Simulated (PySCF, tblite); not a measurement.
# C10H10Fe: changes of charge, part 2 of 2

tblite 0.8.0 and PySCF 2.14.0. Atoms count from 0. Earlier steps stand in the parts before.

## Step 9: Single point (C10H10Fe): PBE0-D3(BJ)/ma-def2-TZVP in acetonitrile

Geometry: PBE0-D3(BJ)/def2-SVP.

The job: settings as JSON, then the geometry in Å.

```
{"job": {"kind": "sp", "xc": "PBE0", "basis": "ma-def2-TZVP", "d3": "d3bj", "grid": 2, "solvent": "acetonitrile"}, "charge": 0, "multiplicity": 1}
Fe     0.000321     0.001711     0.000374
C      1.211434    -0.000304     1.638148
C      0.376095     1.155187     1.635854
C     -0.980919     0.717968     1.634323
C     -0.984428    -0.707779     1.635260
C      0.370408    -1.151654     1.637345
C      1.212814     0.001082    -1.637397
C      0.374985     1.154611    -1.636754
C     -0.980939     0.714428    -1.636074
C     -0.981281    -0.711200    -1.635850
C      0.374426    -1.152037    -1.636375
H      2.300191    -0.003008     1.619510
H      0.715138     2.189793     1.615236
H     -1.860150     1.359983     1.611914
H     -1.866789    -1.345515     1.613711
H      0.704361    -2.187940     1.618152
H      2.301558     0.000811    -1.617774
H      0.711723     2.189982    -1.616711
H     -1.861608     1.354517    -1.614996
H     -1.862252    -1.350867    -1.614579
H      0.710647    -2.187569    -1.616088
```

The log of the run:

```text
final grid: 179056 points
cycle   1  E = -1650.3034354379  dE = -5.542e-04  |g| = 2.604e-02  |ddm| = 1.079e+00
cycle   2  E = -1650.3028892633  dE =  5.462e-04  |g| = 7.386e-02  |ddm| = 1.254e-01
cycle   3  E = -1650.3033422178  dE = -4.530e-04  |g| = 4.556e-02  |ddm| = 5.099e-02
cycle   4  E = -1650.3036022214  dE = -2.600e-04  |g| = 2.230e-03  |ddm| = 3.679e-02
cycle   5  E = -1650.3036029387  dE = -7.172e-07  |g| = 1.450e-03  |ddm| = 8.725e-03
cycle   6  E = -1650.3036032735  dE = -3.348e-07  |g| = 4.337e-04  |ddm| = 5.334e-03
cycle   7  E = -1650.3036032982  dE = -2.477e-08  |g| = 2.477e-05  |ddm| = 5.505e-04
cycle   8  E = -1650.3036032983  dE = -8.140e-11  |g| = 1.017e-05  |ddm| = 4.202e-05
converged SCF energy = -1650.3036032983
```

Run time: 31 s. Hardware: 4 threads of AMD EPYC 7R43, shared host; peak memory 3.9 GiB.

## Step 10: Single point (C₁₀H₁₀Fe+ (doublet)): PBE0-D3(BJ)/ma-def2-TZVP in acetonitrile

Geometry: PBE0-D3(BJ)/def2-SVP.

The job: settings as JSON, then the geometry in Å.

```
{"job": {"kind": "sp", "xc": "PBE0", "basis": "ma-def2-TZVP", "d3": "d3bj", "grid": 2, "solvent": "acetonitrile"}, "charge": 1, "multiplicity": 2}
Fe    -0.002085     0.003936    -0.000460
C      1.202683    -0.000421     1.761993
C      0.377742     1.153263     1.717496
C     -0.980490     0.724463     1.655781
C     -0.987033    -0.704961     1.658772
C      0.366789    -1.146090     1.722546
C      1.204666     0.002106    -1.761241
C      0.374618     1.152274    -1.719956
C     -0.981820     0.717790    -1.658545
C     -0.982312    -0.711674    -1.658558
C      0.373589    -1.147170    -1.720175
H      2.292828    -0.005696     1.774695
H      0.725042     2.186384     1.709415
H     -1.856501     1.371453     1.621180
H     -1.868898    -1.344053     1.625808
H      0.704226    -2.182512     1.717501
H      2.294825     0.001558    -1.772900
H      0.717398     2.186924    -1.713183
H     -1.860585     1.361140    -1.625961
H     -1.861540    -1.354379    -1.625515
H      0.715525    -2.182106    -1.712662
```

The log of the run:

```text
final grid: 179056 points
cycle   1  E = -1650.1375198752  dE = -7.136e-05  |g| = 4.680e-02  |ddm| = 4.418e-01
cycle   2  E = -1650.1212541638  dE =  1.627e-02  |g| = 2.614e-01  |ddm| = 1.885e-01
cycle   3  E = -1650.1381375620  dE = -1.688e-02  |g| = 1.482e-02  |ddm| = 1.236e-01
cycle   4  E = -1650.1382302214  dE = -9.266e-05  |g| = 1.394e-03  |ddm| = 1.540e-02
cycle   5  E = -1650.1382308060  dE = -5.846e-07  |g| = 3.726e-04  |ddm| = 3.743e-03
cycle   6  E = -1650.1382308597  dE = -5.373e-08  |g| = 2.479e-04  |ddm| = 1.352e-03
cycle   7  E = -1650.1382308785  dE = -1.874e-08  |g| = 2.367e-05  |ddm| = 2.131e-04
cycle   8  E = -1650.1382308787  dE = -2.606e-10  |g| = 1.642e-05  |ddm| = 3.946e-05
converged SCF energy = -1650.1382308787
```

It took 50 s on 4 threads of AMD EPYC 7R43, shared host; peak memory 3.8 GiB.

## Step 11: Single point (C10H10Fe): PBE0-D3(BJ)/ma-def2-TZVP in dichloromethane

Geometry: PBE0-D3(BJ)/def2-SVP.

The job: settings as JSON, then the geometry in Å.

```
{"job": {"kind": "sp", "xc": "PBE0", "basis": "ma-def2-TZVP", "d3": "d3bj", "grid": 2, "solvent": "dichloromethane"}, "charge": 0, "multiplicity": 1}
Fe     0.000321     0.001711     0.000374
C      1.211434    -0.000304     1.638148
C      0.376095     1.155187     1.635854
C     -0.980919     0.717968     1.634323
C     -0.984428    -0.707779     1.635260
C      0.370408    -1.151654     1.637345
C      1.212814     0.001082    -1.637397
C      0.374985     1.154611    -1.636754
C     -0.980939     0.714428    -1.636074
C     -0.981281    -0.711200    -1.635850
C      0.374426    -1.152037    -1.636375
H      2.300191    -0.003008     1.619510
H      0.715138     2.189793     1.615236
H     -1.860150     1.359983     1.611914
H     -1.866789    -1.345515     1.613711
H      0.704361    -2.187940     1.618152
H      2.301558     0.000811    -1.617774
H      0.711723     2.189982    -1.616711
H     -1.861608     1.354517    -1.614996
H     -1.862252    -1.350867    -1.614579
H      0.710647    -2.187569    -1.616088
```

The log of the run:

```text
final grid: 179056 points
cycle   1  E = -1650.3024476223  dE = -3.964e-04  |g| = 2.321e-02  |ddm| = 9.355e-01
cycle   2  E = -1650.3019570680  dE =  4.906e-04  |g| = 6.920e-02  |ddm| = 9.104e-02
cycle   3  E = -1650.3023846082  dE = -4.275e-04  |g| = 3.913e-02  |ddm| = 4.717e-02
cycle   4  E = -1650.3025781872  dE = -1.936e-04  |g| = 1.805e-03  |ddm| = 3.452e-02
cycle   5  E = -1650.3025786522  dE = -4.649e-07  |g| = 1.221e-03  |ddm| = 6.208e-03
cycle   6  E = -1650.3025788892  dE = -2.371e-07  |g| = 3.647e-04  |ddm| = 3.959e-03
cycle   7  E = -1650.3025789067  dE = -1.747e-08  |g| = 2.339e-05  |ddm| = 4.239e-04
cycle   8  E = -1650.3025789068  dE = -7.276e-11  |g| = 1.070e-05  |ddm| = 3.473e-05
converged SCF energy = -1650.3025789068
```

It took 32 s on 4 threads of AMD EPYC 7R43, shared host; peak memory 3.8 GiB.

## Step 12: Single point (C₁₀H₁₀Fe+ (doublet)): PBE0-D3(BJ)/ma-def2-TZVP in dichloromethane

Geometry: PBE0-D3(BJ)/def2-SVP.

The job: settings as JSON, then the geometry in Å.

```
{"job": {"kind": "sp", "xc": "PBE0", "basis": "ma-def2-TZVP", "d3": "d3bj", "grid": 2, "solvent": "dichloromethane"}, "charge": 1, "multiplicity": 2}
Fe    -0.002085     0.003936    -0.000460
C      1.202683    -0.000421     1.761993
C      0.377742     1.153263     1.717496
C     -0.980490     0.724463     1.655781
C     -0.987033    -0.704961     1.658772
C      0.366789    -1.146090     1.722546
C      1.204666     0.002106    -1.761241
C      0.374618     1.152274    -1.719956
C     -0.981820     0.717790    -1.658545
C     -0.982312    -0.711674    -1.658558
C      0.373589    -1.147170    -1.720175
H      2.292828    -0.005696     1.774695
H      0.725042     2.186384     1.709415
H     -1.856501     1.371453     1.621180
H     -1.868898    -1.344053     1.625808
H      0.704226    -2.182512     1.717501
H      2.294825     0.001558    -1.772900
H      0.717398     2.186924    -1.713183
H     -1.860585     1.361140    -1.625961
H     -1.861540    -1.354379    -1.625515
H      0.715525    -2.182106    -1.712662
```

The log of the run:

```text
final grid: 179056 points
cycle   1  E = -1650.1309068047  dE = -1.080e-05  |g| = 4.126e-02  |ddm| = 3.795e-01
cycle   2  E = -1650.1182200664  dE =  1.269e-02  |g| = 2.304e-01  |ddm| = 1.593e-01
cycle   3  E = -1650.1313878648  dE = -1.317e-02  |g| = 1.317e-02  |ddm| = 1.104e-01
cycle   4  E = -1650.1314627119  dE = -7.485e-05  |g| = 1.214e-03  |ddm| = 1.387e-02
cycle   5  E = -1650.1314631436  dE = -4.317e-07  |g| = 2.756e-04  |ddm| = 2.663e-03
cycle   6  E = -1650.1314631699  dE = -2.634e-08  |g| = 2.002e-04  |ddm| = 8.915e-04
cycle   7  E = -1650.1314631823  dE = -1.240e-08  |g| = 1.577e-05  |ddm| = 1.506e-04
cycle   8  E = -1650.1314631824  dE = -1.596e-10  |g| = 8.792e-06  |ddm| = 2.930e-05
converged SCF energy = -1650.1314631824
```

Run time: 50 s. Hardware: 4 threads of AMD EPYC 7R43, shared host; peak memory 3.8 GiB.

## Step 13: Single point (C₁₀H₁₀Fe): PBE0-D3(BJ)/ma-def2-TZVP in N,N-dimethylformamide

Geometry: PBE0-D3(BJ)/def2-SVP.

The job: settings as JSON, then the geometry in Å.

```
{"job": {"kind": "sp", "xc": "PBE0", "basis": "ma-def2-TZVP", "d3": "d3bj", "grid": 2, "solvent": "N,N-dimethylformamide"}, "charge": 0, "multiplicity": 1}
Fe     0.000321     0.001711     0.000374
C      1.211434    -0.000304     1.638148
C      0.376095     1.155187     1.635854
C     -0.980919     0.717968     1.634323
C     -0.984428    -0.707779     1.635260
C      0.370408    -1.151654     1.637345
C      1.212814     0.001082    -1.637397
C      0.374985     1.154611    -1.636754
C     -0.980939     0.714428    -1.636074
C     -0.981281    -0.711200    -1.635850
C      0.374426    -1.152037    -1.636375
H      2.300191    -0.003008     1.619510
H      0.715138     2.189793     1.615236
H     -1.860150     1.359983     1.611914
H     -1.866789    -1.345515     1.613711
H      0.704361    -2.187940     1.618152
H      2.301558     0.000811    -1.617774
H      0.711723     2.189982    -1.616711
H     -1.861608     1.354517    -1.614996
H     -1.862252    -1.350867    -1.614579
H      0.710647    -2.187569    -1.616088
```

The log of the run:

```text
final grid: 179056 points
cycle   1  E = -1650.3034500295  dE = -5.567e-04  |g| = 2.608e-02  |ddm| = 1.081e+00
cycle   2  E = -1650.3029032531  dE =  5.468e-04  |g| = 7.392e-02  |ddm| = 1.260e-01
cycle   3  E = -1650.3033563150  dE = -4.531e-04  |g| = 4.565e-02  |ddm| = 5.104e-02
cycle   4  E = -1650.3036173646  dE = -2.610e-04  |g| = 2.237e-03  |ddm| = 3.682e-02
cycle   5  E = -1650.3036180861  dE = -7.215e-07  |g| = 1.454e-03  |ddm| = 8.769e-03
cycle   6  E = -1650.3036184225  dE = -3.364e-07  |g| = 4.347e-04  |ddm| = 5.357e-03
cycle   7  E = -1650.3036184474  dE = -2.490e-08  |g| = 2.480e-05  |ddm| = 5.526e-04
cycle   8  E = -1650.3036184475  dE = -7.731e-11  |g| = 1.016e-05  |ddm| = 4.219e-05
converged SCF energy = -1650.3036184475
```

Wall time 34 s (4 threads of AMD EPYC 7R43, shared host); peak memory 3.8 GiB.

## Step 14: Single point (C10H10Fe+ (doublet)): PBE0-D3(BJ)/ma-def2-TZVP in N,N-dimethylformamide

Geometry: PBE0-D3(BJ)/def2-SVP.

The job: settings as JSON, then the geometry in Å.

```
{"job": {"kind": "sp", "xc": "PBE0", "basis": "ma-def2-TZVP", "d3": "d3bj", "grid": 2, "solvent": "N,N-dimethylformamide"}, "charge": 1, "multiplicity": 2}
Fe    -0.002085     0.003936    -0.000460
C      1.202683    -0.000421     1.761993
C      0.377742     1.153263     1.717496
C     -0.980490     0.724463     1.655781
C     -0.987033    -0.704961     1.658772
C      0.366789    -1.146090     1.722546
C      1.204666     0.002106    -1.761241
C      0.374618     1.152274    -1.719956
C     -0.981820     0.717790    -1.658545
C     -0.982312    -0.711674    -1.658558
C      0.373589    -1.147170    -1.720175
H      2.292828    -0.005696     1.774695
H      0.725042     2.186384     1.709415
H     -1.856501     1.371453     1.621180
H     -1.868898    -1.344053     1.625808
H      0.704226    -2.182512     1.717501
H      2.294825     0.001558    -1.772900
H      0.717398     2.186924    -1.713183
H     -1.860585     1.361140    -1.625961
H     -1.861540    -1.354379    -1.625515
H      0.715525    -2.182106    -1.712662
```

The log of the run:

```text
final grid: 179056 points
cycle   1  E = -1650.1376109569  dE = -7.249e-05  |g| = 4.688e-02  |ddm| = 4.427e-01
cycle   2  E = -1650.1212913988  dE =  1.632e-02  |g| = 2.619e-01  |ddm| = 1.890e-01
cycle   3  E = -1650.1382307102  dE = -1.694e-02  |g| = 1.484e-02  |ddm| = 1.238e-01
cycle   4  E = -1650.1383236261  dE = -9.292e-05  |g| = 1.396e-03  |ddm| = 1.543e-02
cycle   5  E = -1650.1383242133  dE = -5.872e-07  |g| = 3.743e-04  |ddm| = 3.762e-03
cycle   6  E = -1650.1383242675  dE = -5.429e-08  |g| = 2.486e-04  |ddm| = 1.361e-03
cycle   7  E = -1650.1383242864  dE = -1.884e-08  |g| = 2.380e-05  |ddm| = 2.142e-04
cycle   8  E = -1650.1383242866  dE = -2.638e-10  |g| = 1.649e-05  |ddm| = 3.965e-05
converged SCF energy = -1650.1383242866
```

It took 55 s on 4 threads of AMD EPYC 7R43, shared host; peak memory 3.8 GiB.

## Step 15: Changes of charge: PBE0-D3(BJ)/ma-def2-TZVP

This step combines the energies above: geometries from PBE0-D3(BJ)/def2-SVP, zero-point and thermal terms from GFN2-xTB.

The job: settings as JSON, then the geometry in Å.

```
{"job": {"kind": "rx", "dirs": [1], "deep": 6, "no_vertical": 1, "level": {"xc": "PBE0", "basis": "ma-def2-TZVP", "d3": "d3bj", "solvents": ["acetonitrile", "dichloromethane", "N,N-dimethylformamide"]}}, "charge": 0, "multiplicity": 1}
Fe     0.000321     0.001711     0.000374
C      1.211434    -0.000304     1.638148
C      0.376095     1.155187     1.635854
C     -0.980919     0.717968     1.634323
C     -0.984428    -0.707779     1.635260
C      0.370408    -1.151654     1.637345
C      1.212814     0.001082    -1.637397
C      0.374985     1.154611    -1.636754
C     -0.980939     0.714428    -1.636074
C     -0.981281    -0.711200    -1.635850
C      0.374426    -1.152037    -1.636375
H      2.300191    -0.003008     1.619510
H      0.715138     2.189793     1.615236
H     -1.860150     1.359983     1.611914
H     -1.866789    -1.345515     1.613711
H      0.704361    -2.187940     1.618152
H      2.301558     0.000811    -1.617774
H      0.711723     2.189982    -1.616711
H     -1.861608     1.354517    -1.614996
H     -1.862252    -1.350867    -1.614579
H      0.710647    -2.187569    -1.616088
```

Output (the driver's rows laid out field by field):

```text
ionisation and electron attachment, PBE0-D3(BJ)/ma-def2-TZVP // PBE0-D3(BJ)/def2-SVP

row 1
  change                  oxidation
  charge                  1
  multiplicity            2
  formula                 C10H10Fe
  kept                    yes
  pieces                  1
  point_group             C2v
  adiabatic_electronic_ev 6.3884
  adiabatic_ev            6.3709
  free_energy_ev          6.2892
  s2                      0.792
  bonds_moved             0 1 2.037 2.135; 0 6 2.038 2.135; 0 5 2.036 2.104; 0 10 2.037 2.103
  spin_on                 0 Fe 1.246
  charge_moved            0 Fe 0.267
  vertical_back_ev        6.2803
  relaxation_parent_ev    0.108
  solution                solvent acetonitrile, absolute_potential_v 4.4008, solvation_parent_kj -17.98, solvation_ion_kj -200.18; solvent dichloromethane, absolute_potential_v 4.5571, solvation_parent_kj -15.29, solvation_ion_kj -182.41; solvent N,N-dimethylformamide, absolute_potential_v 4.3987, solvation_parent_kj -18.02, solvation_ion_kj -200.43
```

Wall time 16 min (4 threads of AMD EPYC 7R43, shared host); peak memory 3.8 GiB.

## Step 16: Outcome

The summary covers parts 1 to 2.

| quantity | value |
| --- | --- |
| strongest single infrared mode (GFN2-xTB) | 3119 cm⁻¹, 133 km/mol |
| zero-point energy (GFN2-xTB) | 100.5 kcal/mol |

No mode is imaginary among the 57: a minimum at this level. GFN2-xTB is a fitted tight-binding method: band positions and strengths are rough. Its intensities can rank the bands wrongly.
